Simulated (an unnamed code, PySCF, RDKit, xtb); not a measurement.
**MoCl4O: ranking a sample of isomers**

Which of a sample of isomers of MoCl4O is the most stable in the gas at 298.15 K, and what are its properties? The sample is small against all isomers, and the most stable one of this formula need not be in it. One structure proposed beforehand is put among the starts (marked given), to see whether the search confirms or beats it.

The funnel: GFN2-xTB relaxations, single points with a density functional, relaxations at PBE0-D4/def2-SVP, harmonic vibrations (at GFN2-xTB), and a last energy at a higher level. All values are calculated.

1 further run of the same task is left out (set aside as unsound or not needed).

## Step 1: Candidates

Isomers were drawn by moving bonds and hydrogen atoms under normal valences; this is a sample, not all of them. O–O, O–halogen and N–halogen bonds and N–N–N chains are not drawn. That gives 1 candidate.

```tsv
label	SMILES	spin
c938	[O]=[Mo]([Cl])([Cl])([Cl])[Cl]	singlet
```

Candidates are built by distance geometry, with a force field where one applies, in up to four conformers (letters a to d). 6 more come from a given structure, shaken or with two atoms exchanged.

## Step 2: Cheap relaxation of all starts

All 8 starts are relaxed the same way. One of them, c330 (given structure shaken), in full:

start.xyz reads:

```xyz
6
c330
Cl     1.421715    -0.538793     1.502371
Cl    -0.029723    -2.460457    -1.108618
Cl     0.348415     1.190253    -1.930015
Cl    -0.528946     1.475105     1.767010
Mo     0.249407     0.337366     0.034283
O     -1.824851     0.480379    -0.194523
```

The run is started by

```sh
$ xtb start.xyz --gfn 2 --opt
```

Output (excerpt; [...] marks lines left out):

```text
* xtb version 6.7.1
[...]
          :  # basis functions                  54          :
[...]
          :  # electrons                        40          :
[...]
          :  Hamiltonian                  GFN2-xTB          :
[...]
          :  net charge                          0          :
          :  unpaired electrons                  0          :
[...]
   *** convergence criteria satisfied after 26 iterations ***
[...]
   *** GEOMETRY OPTIMIZATION CONVERGED AFTER 26 ITERATIONS ***
[...]
   *** convergence criteria satisfied after 3 iterations ***
[...]
         ::                     SUMMARY                     ::
         :::::::::::::::::::::::::::::::::::::::::::::::::::::
         :: total energy             -24.504578254091 Eh    ::
         :: gradient norm              0.000763443624 Eh/a0 ::
         :: HOMO-LUMO gap              2.085311162551 eV    ::
         ::.................................................::
         :: SCC energy               -24.539466752549 Eh    ::
         :: -> isotropic ES            0.095834261605 Eh    ::
         :: -> anisotropic ES         -0.000535079889 Eh    ::
         :: -> anisotropic XC          0.000076606995 Eh    ::
         :: -> dispersion             -0.009470401925 Eh    ::
         :: repulsion energy           0.034888498458 Eh    ::
         :: add. restraining           0.000000000000 Eh    ::
         :: total charge              -0.000000000000 e     ::
         :::::::::::::::::::::::::::::::::::::::::::::::::::::
[...]
        20        2.0000           -0.4639736             -12.6254 (HOMO)
        21                         -0.3873399             -10.5401 (LUMO)
[...]
     #   Z          covCN         q      C6AA      α(0)
     1  17          0.911    -0.126   103.071    15.532
     2  17          0.911    -0.153   103.915    15.595
     3  17          0.910    -0.125   103.029    15.529
     4  17          0.907    -0.152   103.891    15.593
     5  42          4.149     0.949   337.359    37.777
     6   8          0.804    -0.393    21.564     6.225
[...]
     #   Z sym  total        # sym  WBO       # sym  WBO       # sym  WBO
 ---------------------------------------------------------------------------
     1  17      1.520 --     5      1.225
     2  17      1.479 --     5      1.192
     3  17      1.521 --     5      1.226
     4  17      1.480 --     5      1.192
     5  42      6.963 --     6      2.127     3      1.226     1      1.225
                             4      1.192     2      1.192
     6   8      2.474 --     5      2.127
 ---------------------------------------------------------------------------
[...]
molecular dipole:
                 x           y           z       tot (Debye)
 q only:        0.582       0.070      -0.052
   full:        0.736       0.086      -0.063       1.890
molecular quadrupole (traceless):
[...]
          | TOTAL ENERGY              -24.504578254091 Eh   |
          | GRADIENT NORM               0.000763443624 Eh/α |
          | HOMO-LUMO GAP               2.085311162551 eV   |
           -------------------------------------------------
[...]
```

## Step 3: The minima found


```tsv
label	start	SMILES after	spin	energy (kcal/mol)	note
c427	altered	[O]=[Mo]([Cl])([Cl])([Cl])[Cl]	singlet	0.0	
c289	altered	[O]=[Mo]([Cl])([Cl])([Cl])[Cl]	singlet	0.0	
c330	altered	[O]=[Mo]([Cl])([Cl])([Cl])[Cl]	singlet	0.0	
c550	altered	[O]=[Mo]([Cl])([Cl])([Cl])[Cl]	singlet	1.4	
c938b	drawn	[Cl][O][Mo]([Cl])([Cl])[Cl] ‡	singlet	39.4	bonds changed
```

‡ marks the bonded skeleton alone, with all bonds drawn single: no Lewis structure was assigned that passes a check against the bond lengths.

## Step 4: Screening with a density functional

A choice of the minima (the low ones first, few conformers of a pattern, up to a cap) and the lowest that fell apart get a single point at r2SCAN-D4/def2-SVP on the tight-binding geometry, and one at HF/STO-3G for comparison. The lowest singlets are also tried as triplets at the same geometry (label ending in t). Within 30 kcal/mol but not screened, among others: c330, c550. The first, c427:

input.yaml reads:

```yaml
crystal:
  periodic: [false, false, false]
  atoms:
    - {symbol: Cl, position_ang: [0.332374, -1.101155, 1.914891]}
    - {symbol: Cl, position_ang: [-0.264781, -1.999229, -0.972970]}
    - {symbol: Cl, position_ang: [-1.160594, 0.857875, -1.702342]}
    - {symbol: Cl, position_ang: [-0.660807, 1.729429, 1.210304]}
    - {symbol: Mo, position_ang: [0.129316, 0.021204, -0.040792]}
    - {symbol: O, position_ang: [1.666494, 0.427776, -0.455290]}
basis:
  gaussian: {orbitals: def2-SVP}
hamiltonian: {xc: {name: r2SCAN}, dispersion: d4}
scf: {lower_state_search: "off"}
output: {orbitals: {seedname: orbitals}}
```

The run is started by

```sh
$ dft run input.yaml --threads 2 --pin off --max-ram 5220MiB --events-out events.jsonl --progress --plain --runs-dir runs
```

Output (excerpt; [...] marks lines left out):

```text
Warning: RAYON_NUM_THREADS=2 ignored (pool sized by the plan → 2); use --threads N
Functional definition: r2SCAN
  name "r2SCAN"
[...]
1226 factors; their error is unknown
[...]
mean field -53979.21525151 eV, -1983.6995720668 hartree, gradient 4.8e-6 eV, S^2 0.000000; 0 other end points of the search recorded, 0 dependent functions left out
reference -53979.21527649 eV, -1983.6995729847 hartree; 45, 45 occupied and 72, 72 virtual orbitals, 1226 factors
Total energy: -53979.28971234 eV, -1983.7023084519 hartree
Checks for a lower state left out: stability, starts, cluster_reference, orbital_swaps, neighbouring_geometries, increment
```

It took 3.3 s on 2 threads of Arm Neoverse V2, shared host; peak memory 0.17 GiB.

Relative energies in kcal/mol, each column from its lowest structure that stays in one piece:

```tsv
label	SMILES	spin	GFN2-xTB	HF/STO-3G	r2SCAN-D4/def2-SVP
c427	[O]=[Mo]([Cl])([Cl])([Cl])[Cl]	singlet	0.0	0.0	0.0
c289	[O]=[Mo]([Cl])([Cl])([Cl])[Cl]	singlet	0.0	0.1	0.1
c427t	[O]=[Mo]([Cl])([Cl])([Cl])[Cl]	triplet	–	–	32.2
c938bt	[Cl][O][Mo]([Cl])([Cl])[Cl] ‡	triplet	–	–	112.2
c938b	[Cl][O][Mo]([Cl])([Cl])[Cl] ‡	singlet	39.4	94.5	116.4
```

‡ marks the bonded skeleton alone, with all bonds drawn single: no Lewis structure was assigned that passes a check against the bond lengths.

Measured from c427, GFN2-xTB misplaces c938b by 77 kcal/mol against r2SCAN-D4/def2-SVP, so minima dropped on its energies alone could hide the lowest isomer.

## Step 5: Third filter: density-functional geometries

3 candidates are relaxed at PBE0-D4/def2-SVP (chosen among the lowest in one piece, with other spins of them). The first, c427:

input.yaml reads:

```yaml
crystal:
  periodic: [false, false, false]
  atoms:
    - symbol: Cl
      position_ang: [0.332374, -1.101155, 1.914891]
    - symbol: Cl
      position_ang: [-0.264781, -1.999229, -0.972970]
    - symbol: Cl
      position_ang: [-1.160594, 0.857875, -1.702342]
    - symbol: Cl
      position_ang: [-0.660807, 1.729429, 1.210304]
    - symbol: Mo
      position_ang: [0.129316, 0.021204, -0.040792]
    - symbol: O
      position_ang: [1.666494, 0.427776, -0.455290]
basis:
  gaussian: {orbitals: def2-SVP}
hamiltonian: {xc: pbe0, dispersion: d4}
scf: {lower_state_search: off}
relax: {f_tol: 0.006}
```

The run is started by

```sh
$ dft run input.yaml --threads 2 --pin off --max-ram 5220MiB --events-out events.jsonl --progress --plain --runs-dir runs
```

Output (excerpt; [...] marks lines left out):

```text
Warning: RAYON_NUM_THREADS=2 ignored (pool sized by the plan → 2); use --threads N
[...]
Functional definition: PBE0
  name "PBE0"
[...]
1189 factors; integrals over basis functions are off by at most 1.7e-4 eV
[...]
mean field -53962.47681264 eV, -1983.0844457840 hartree, gradient 5.2e-6 eV, S^2 0.000000; 0 other end points of the search recorded, 0 dependent functions left out
[...]
reference -53962.47686604 eV, -1983.0844477464 hartree; 45, 45 occupied and 72, 72 virtual orbitals, 1189 factors
relax step   1: F+E_penalty+E_count = -53962.76102409 eV  Δ(F+E_penalty+E_count) = +0.000e0 eV  max|allowed force component| = 5.227e-1 eV/Å  Δτ_max = 0.0000 Å  (18 SCF iters, accepted)
[...]
relax step   5: F+E_penalty+E_count = -53962.81436316 eV  Δ(F+E_penalty+E_count) = -2.079e-4 eV  max|allowed force component| = 1.392e-3 eV/Å  Δτ_max = 0.0149 Å  (24 SCF iters, accepted)
[...]
relax step   6: F+E_penalty+E_count = -53962.81437852 eV  Δ(F+E_penalty+E_count) = -1.536e-5 eV  max|allowed force component| = 5.879e-4 eV/Å  Δτ_max = 0.0054 Å  (17 SCF iters, accepted)
Total energy: -53962.81443174 eV, -1983.0968530572 hartree
Atom 0 at     0.340981    -1.118672     1.945273 Å, force     0.000008     0.000084     0.000127 eV/Å
Atom 1 at    -0.214814    -2.034363    -1.012220 Å, force     0.000118     0.000588     0.000105 eV/Å
Atom 2 at    -1.176677     0.872865    -1.731520 Å, force     0.000051    -0.000121    -0.000060 eV/Å
Atom 3 at    -0.620898     1.788553     1.225978 Å, force     0.000197    -0.000480    -0.000175 eV/Å
Atom 4 at     0.092816     0.011976    -0.030846 Å, force     0.000082     0.000177    -0.000029 eV/Å
Atom 5 at     1.620595     0.415541    -0.442864 Å, force    -0.000457    -0.000248     0.000033 eV/Å
Dipole moment:    -0.053921    -0.014252     0.014550 e Å
Checks for a lower state left out: stability, starts, cluster_reference, orbital_swaps, neighbouring_geometries, increment
```

It took 18 s on 2 threads of Arm Neoverse V2, shared host; peak memory 0.27 GiB.

Energy change by step (eV): 0.0000, -0.0473, -0.0531, -0.0531, -0.0533, -0.0534.

After the run. Bond lengths: Cl1–Mo5 2.290 Å, Cl2–Mo5 2.290 Å, Cl3–Mo5 2.290 Å, Cl4–Mo5 2.290 Å, Mo5–O6 1.633 Å. Angles: Cl1–Mo5–Cl2 86.7°, Cl1–Mo5–Cl3 152.4°, Cl1–Mo5–Cl4 86.7°, Cl1–Mo5–O6 103.8°, Cl2–Mo5–Cl3 86.7°, Cl2–Mo5–Cl4 152.4°, Cl2–Mo5–O6 103.8°, Cl3–Mo5–Cl4 86.7°, Cl3–Mo5–O6 103.8°, Cl4–Mo5–O6 103.8°.

## Step 6: The relaxed candidates

```tsv
label	spin	r2SCAN-D4/def2-SVP (kcal/mol)	PBE0-D4/def2-SVP, relaxed (kcal/mol)	time	note
c427	singlet	0.0	0.0	18 s	
c289	singlet	0.1	0.0	22 s	same minimum as c427
c427t	triplet	32.2	23.8	4 min
```

c427: Bond lengths: Cl1–Mo5 2.290 Å, Cl2–Mo5 2.290 Å, Cl3–Mo5 2.290 Å, Cl4–Mo5 2.290 Å, Mo5–O6 1.633 Å. Angles: Cl1–Mo5–Cl2 86.7°, Cl1–Mo5–Cl3 152.4°, Cl1–Mo5–Cl4 86.7°, Cl1–Mo5–O6 103.8°, Cl2–Mo5–Cl3 86.7°, Cl2–Mo5–Cl4 152.4°, Cl2–Mo5–O6 103.8°, Cl3–Mo5–Cl4 86.7°, Cl3–Mo5–O6 103.8°, Cl4–Mo5–O6 103.8°.

c289: Bond lengths: Cl1–Mo5 2.290 Å, Cl2–Mo5 2.290 Å, Cl3–Mo5 2.290 Å, Cl4–Mo5 2.290 Å, Mo5–O6 1.633 Å. Angles: Cl1–Mo5–Cl2 86.7°, Cl1–Mo5–Cl3 152.5°, Cl1–Mo5–Cl4 86.7°, Cl1–Mo5–O6 103.8°, Cl2–Mo5–Cl3 86.7°, Cl2–Mo5–Cl4 152.4°, Cl2–Mo5–O6 103.8°, Cl3–Mo5–Cl4 86.7°, Cl3–Mo5–O6 103.8°, Cl4–Mo5–O6 103.8°.

c427t: Bond lengths: Cl1–Mo5 2.283 Å, Cl2–Mo5 2.283 Å, Cl3–Mo5 2.439 Å, Cl4–Mo5 2.439 Å, Mo5–O6 1.631 Å. Angles: Cl1–Mo5–Cl2 93.9°, Cl1–Mo5–Cl3 141.7°, Cl1–Mo5–Cl4 89.7°, Cl1–Mo5–O6 106.7°, Cl2–Mo5–Cl3 89.7°, Cl2–Mo5–Cl4 141.7°, Cl2–Mo5–O6 106.7°, Cl3–Mo5–Cl4 65.4°, Cl3–Mo5–O6 108.7°, Cl4–Mo5–O6 108.7°.

## Step 7: Harmonic analysis of the finalists

The lowest few in one piece go on as finalists. In this search the thermal terms come from GFN2-xTB at its own nearest minimum. The first, c427:

start.xyz reads:

```xyz
6
c427
Cl     0.340981    -1.118672     1.945273
Cl    -0.214814    -2.034363    -1.012220
Cl    -1.176677     0.872865    -1.731520
Cl    -0.620898     1.788553     1.225978
Mo     0.092816     0.011976    -0.030846
O      1.620595     0.415541    -0.442864
```

The run is started by

```sh
$ xtb start.xyz --gfn 2 --ohess tight
```

Output (excerpt; [...] marks lines left out):

```text
* xtb version 6.7.1
[...]
          :  # basis functions                  54          :
[...]
          :  # electrons                        40          :
[...]
          :  Hamiltonian                  GFN2-xTB          :
[...]
          :  net charge                          0          :
          :  unpaired electrons                  0          :
[...]
   *** convergence criteria satisfied after 14 iterations ***
[...]
   *** GEOMETRY OPTIMIZATION CONVERGED AFTER 8 ITERATIONS ***
[...]
   *** convergence criteria satisfied after 3 iterations ***
[...]
         ::                     SUMMARY                     ::
         :::::::::::::::::::::::::::::::::::::::::::::::::::::
         :: total energy             -24.504633087142 Eh    ::
         :: gradient norm              0.000295958598 Eh/a0 ::
         :: HOMO-LUMO gap              2.083374069329 eV    ::
         ::.................................................::
         :: SCC energy               -24.539483560441 Eh    ::
         :: -> isotropic ES            0.095637987572 Eh    ::
         :: -> anisotropic ES         -0.000541362357 Eh    ::
         :: -> anisotropic XC          0.000080540850 Eh    ::
         :: -> dispersion             -0.009462881221 Eh    ::
         :: repulsion energy           0.034850473299 Eh    ::
         :: add. restraining           0.000000000000 Eh    ::
         :: total charge               0.000000000000 e     ::
         :::::::::::::::::::::::::::::::::::::::::::::::::::::
[...]
        20        2.0000           -0.4637271             -12.6187 (HOMO)
        21                         -0.3871645             -10.5353 (LUMO)
[...]
     #   Z          covCN         q      C6AA      α(0)
     1  17          0.912    -0.140   103.501    15.564
     2  17          0.911    -0.139   103.491    15.563
     3  17          0.912    -0.140   103.498    15.564
     4  17          0.913    -0.140   103.509    15.565
     5  42          4.149     0.949   337.328    37.775
     6   8          0.804    -0.391    21.517     6.218
[...]
          | TOTAL ENERGY              -24.504633087159 Eh   |
          | TOTAL ENTHALPY            -24.487508361090 Eh   |
          | TOTAL FREE ENERGY         -24.533197820251 Eh   |
          | GRADIENT NORM               0.000295913703 Eh/α |
[...]
```

## Step 8: Zero-point energy and free-energy terms

As xtb prints them, at 298.15 K, with its own treatment of low modes:

```tsv
label	SMILES	spin	lowest mode (cm⁻¹)	zero-point (kcal/mol)	G − E (kcal/mol)
c427	[O]=[Mo]([Cl])([Cl])([Cl])[Cl]	singlet	11	4.3	-17.9
c427t	[O]=[Mo]([Cl])([Cl])([Cl])[Cl]	triplet	23	3.6	-20.3
```

## Step 9: The final energy

Each finalist gets a single point at CCSD(T)/def2-SVP.

c427, CCSD(T)/def2-SVP:

input.yaml reads:

```yaml
crystal:
  periodic: [false, false, false]
  atoms:
    - symbol: Cl
      position_ang: [0.340981, -1.118672, 1.945273]
    - symbol: Cl
      position_ang: [-0.214814, -2.034363, -1.012220]
    - symbol: Cl
      position_ang: [-1.176677, 0.872865, -1.731520]
    - symbol: Cl
      position_ang: [-0.620898, 1.788553, 1.225978]
    - symbol: Mo
      position_ang: [0.092816, 0.011976, -0.030846]
    - symbol: O
      position_ang: [1.620595, 0.415541, -0.442864]
basis:
  gaussian:
    orbitals: def2-SVP
correlation:
  method: ccsd_t
  frozen_orbitals: {O: 1, Cl: 5, Mo: 0}
```

The run is started by

```sh
$ dft run input.yaml --threads 2 --pin off --max-ram 5220MiB --events-out events.jsonl --progress --plain --runs-dir runs
```

Output (excerpt; [...] marks lines left out):

```text
Warning: RAYON_NUM_THREADS=2 ignored (pool sized by the plan → 2); use --threads N
Functional definition: HF
  name "HF"
[...]
1097 factors; integrals over basis functions are off by at most 7.1e-4 eV
[...]
mean field -53873.70889034 eV, -1979.8222848087 hartree, gradient 2.8e-6 eV, S^2 0.000000; 3 other end points of the search recorded, 0 dependent functions left out
21 core orbitals not correlated: weight in the atoms' cores, before any rotation towards them, 1.000 or more for the frozen orbitals, at most 0.000 for the correlated occupied ones
reference -53873.70889034 eV, -1979.8222848087 hartree; 24, 24 occupied and 72, 72 virtual orbitals, 1097 factors
second order -32.76542793 eV of doubles, -0.00000000 eV of singles
cycle   1  -28.96013321 eV  change     3.8e0 eV  update   3.6e-1
[...]
cycle  14  -31.43128817 eV  change    2.9e-5 eV  update   6.0e-6
perturbative correction -1.68890235 eV, -0.0620660167 hartree
Total energy: -53906.82908086 eV, -1981.0394293606 hartree
```

Wall time 29 s (2 threads of Arm Neoverse V2, shared host); peak memory 0.6 GiB.

## Step 10: c427 at MP2/def2-TZVPP

input.yaml reads:

```yaml
basis:
  gaussian: {orbitals: def2-TZVPP}
crystal:
  periodic: [false, false, false]
  atoms:
    - {symbol: Cl, position_ang: [0.340981, -1.118672, 1.945273]}
    - {symbol: Cl, position_ang: [-0.214814, -2.034363, -1.012220]}
    - {symbol: Cl, position_ang: [-1.176677, 0.872865, -1.731520]}
    - {symbol: Cl, position_ang: [-0.620898, 1.788553, 1.225978]}
    - {symbol: Mo, position_ang: [0.092816, 0.011976, -0.030846]}
    - {symbol: O, position_ang: [1.620595, 0.415541, -0.442864]}
correlation: {method: mp2, frozen_orbitals: {O: 1, Cl: 5, Mo: 0}}
```

The run is started by

```sh
$ dft run input.yaml --threads 2 --pin off --max-ram 5220MiB --events-out events.jsonl --progress --plain --runs-dir runs
```

Output (excerpt; [...] marks lines left out):

```text
Warning: RAYON_NUM_THREADS=2 ignored (pool sized by the plan → 2); use --threads N
[... 2 set-up lines as earlier in the session ...]
[...]
1592 factors; integrals over basis functions are off by at most 6.1e-4 eV
[...]
mean field -53894.56581146 eV, -1980.5887625223 hartree, gradient 2.7e-6 eV, S^2 0.000000; 1 other end points of the search recorded, 0 dependent functions left out
21 core orbitals not correlated: weight in the atoms' cores, before any rotation towards them, 1.000 or more for the frozen orbitals, at most 0.000 for the correlated occupied ones
reference -53894.56581146 eV, -1980.5887625223 hartree; 24, 24 occupied and 210, 210 virtual orbitals, 1592 factors
second order -44.49399953 eV of doubles, -0.00000000 eV of singles
Total energy: -53939.05981099 eV, -1982.2238868458 hartree
```

Run time: 15 s. Hardware: 2 threads of Arm Neoverse V2, shared host; peak memory 0.79 GiB.

## Step 11: c427t at CCSD(T)/def2-SVP

input.yaml reads:

```yaml
basis:
  gaussian: {orbitals: def2-SVP}
crystal:
  periodic: [false, false, false]
  atoms:
    - {symbol: Cl, position_ang: [0.375607, -1.091592, 2.031823]}
    - {symbol: Cl, position_ang: [-0.208848, -2.063436, -1.104315]}
    - {symbol: Cl, position_ang: [-1.304828, 1.059229, -1.496448]}
    - {symbol: Cl, position_ang: [-0.843361, 1.827134, 0.982921]}
    - {symbol: Mo, position_ang: [0.250887, -0.106120, -0.023439]}
    - {symbol: O, position_ang: [1.772545, 0.310685, -0.436741]}
correlation: {method: ccsd_t, frozen_orbitals: {O: 1, Cl: 5, Mo: 0}}
magnetization: {spin_polarized: true, initial_magnetization: 2}
scf: {omitted_lower_state_checks: [cluster_reference]}
```

The run is started by

```sh
$ dft run input.yaml --threads 2 --pin off --max-ram 5220MiB --events-out events.jsonl --progress --plain --runs-dir runs
```

Output (excerpt; [...] marks lines left out):

```text
Warning: RAYON_NUM_THREADS=2 ignored (pool sized by the plan → 2); use --threads N
[... 2 set-up lines as earlier in the session ...]
[...]
1097 factors; integrals over basis functions are off by at most 7.1e-4 eV
[...]
mean field -53874.15731428 eV, -1979.8387640844 hartree, gradient 4.7e-6 eV, S^2 2.096735; 9 other end points of the search recorded, 0 dependent functions left out
21 core orbitals not correlated: weight in the atoms' cores, before any rotation towards them, 1.000 or more for the frozen orbitals, at most 0.000 for the correlated occupied ones
reference -53874.15731428 eV, -1979.8387640844 hartree; 25, 23 occupied and 71, 73 virtual orbitals, 1097 factors
second order -30.46691958 eV of doubles, -0.00000000 eV of singles
cycle   1  -28.38651963 eV  change     2.1e0 eV  update   2.8e-1
[...]
cycle  16  -30.25729587 eV  change   -2.7e-6 eV  update   2.3e-5
perturbative correction -1.37792403 eV, -0.0506377740 hartree
Total energy: -53905.79253417 eV, -1981.0013369724 hartree
Checks for a lower state left out: cluster_reference
```

Wall time 1.9 min (2 threads of Arm Neoverse V2, shared host); peak memory 1.4 GiB.

(Part 1 of 2 ends here.)
